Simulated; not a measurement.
# In2B: one candidate structure

Where does In2B go from the start given, quartz type (P3_121, No. 152)?

Method: DFT PBE, scalar-relativistic, plane waves, PAW.

## Step 1: The structure to begin with

Symmetry: P3_121, No. 152, trigonal system. Conventional cell: a = 5.996 Å, b = 5.996 Å, c = 6.596 Å, α = 90.00°, β = 90.00°, γ = 120.00°. In (site symmetry 1) is surrounded by 2 B at 1.96 to 1.97 Å. B (site symmetry 2) is surrounded by 4 In at 1.96 to 1.97 Å.

As a file:

```
In B
1.0
     5.99572    0.00000    0.00000
    -2.99786    5.19245    0.00000
     0.00000    0.00000    6.59615
In B
6 3
Direct
  0.41500 0.27200 0.21300
  0.72800 0.14300 0.54633
  0.85700 0.58500 0.87967
  0.27200 0.41500 0.78700
  0.14300 0.72800 0.45367
  0.58500 0.85700 0.12033
  0.46500 0.00000 0.33333
  0.00000 0.46500 0.66667
  0.53500 0.53500 0.00000
```

## Step 2: A first look at the start

input.yaml

```yaml
crystal:
  lattice:
    - [5.995719399, 0.0, 0.0]
    - [-2.9978596995, 5.1924453135, 0.0]
    - [0.0, 0.0, 6.5961472367]
  atoms:
    - { symbol: In, position: [0.415, 0.272, 0.213] }
    - { symbol: In, position: [0.728, 0.143, 0.5463333333] }
    - { symbol: In, position: [0.857, 0.585, 0.8796666667] }
    - { symbol: In, position: [0.272, 0.415, 0.787] }
    - { symbol: In, position: [0.143, 0.728, 0.4536666667] }
    - { symbol: In, position: [0.585, 0.857, 0.1203333333] }
    - { symbol: B, position: [0.465, 0.0, 0.3333333333] }
    - { symbol: B, position: [0.0, 0.465, 0.6666666667] }
    - { symbol: B, position: [0.535, 0.535, 0.0] }
basis:
  ecutwfc: 420
kpoints:
  mp_grid: { grid: [6, 6, 4] }
hamiltonian:
  xc: pbe
scf:
  occupations: { method: gaussian, width: 0.1 }
  lower_state_search: "off"
output:
  forces: true
  stress: true
  eigenvalues: true
```

Started as:

```
dft run input.yaml --threads 1 --pin off --max-ram 2560MiB --backend cpu --events-out ev --progress --plain --runs-dir out
```

Output (excerpt; [...] marks lines left out):

```text
[...]
SCF converged after 8 iterations
Free energy (F): -34041.117162 eV
[...]
E sigma→0 (E₀):  -34041.106075 eV
Entropy (-TS):   -0.022174 eV (-2.464 meV/atom)
Fermi energy:    8.648923 eV
[...]
--- Forces (eV/Å), atoms counted from 1 ---
  atom   1  In    -1.93062483    -0.10967073     1.20327283
  atom   2  In     1.06029005    -1.61713478     1.20327283
  atom   3  In     0.87033478     1.72680551     1.20327283
  atom   4  In     0.87033478    -1.72680551    -1.20327283
  atom   5  In    -1.93062483     0.10967073    -1.20327283
  atom   6  In     1.06029005     1.61713478    -1.20327283
  atom   7  B     -0.78249429     0.00000000     0.00000000
  atom   8  B      0.39124715    -0.67765994    -0.00000000
[...]
--- Stress (GPa, compression-positive) ---
       26.535202       0.000000       0.000000
        0.000000      26.535202       0.000000
        0.000000       0.000000      28.001116
  P = ⅓ Tr σ = 27.0238 GPa (270.238 kbar)
--- Band table (eV; the first three rows and the last of 24) ---
[...]
```

Run time: 23 s. Hardware: 1 thread of an Arm CPU, shared host; peak memory 0.48 GiB.

From the probe: pressure 27.0 GPa, largest force 2.28 eV/Å, gap on this mesh none (metal). Stress or forces are large, so a loose relaxation on a coarse mesh comes first.

(Part 1 of 3 ends here.)
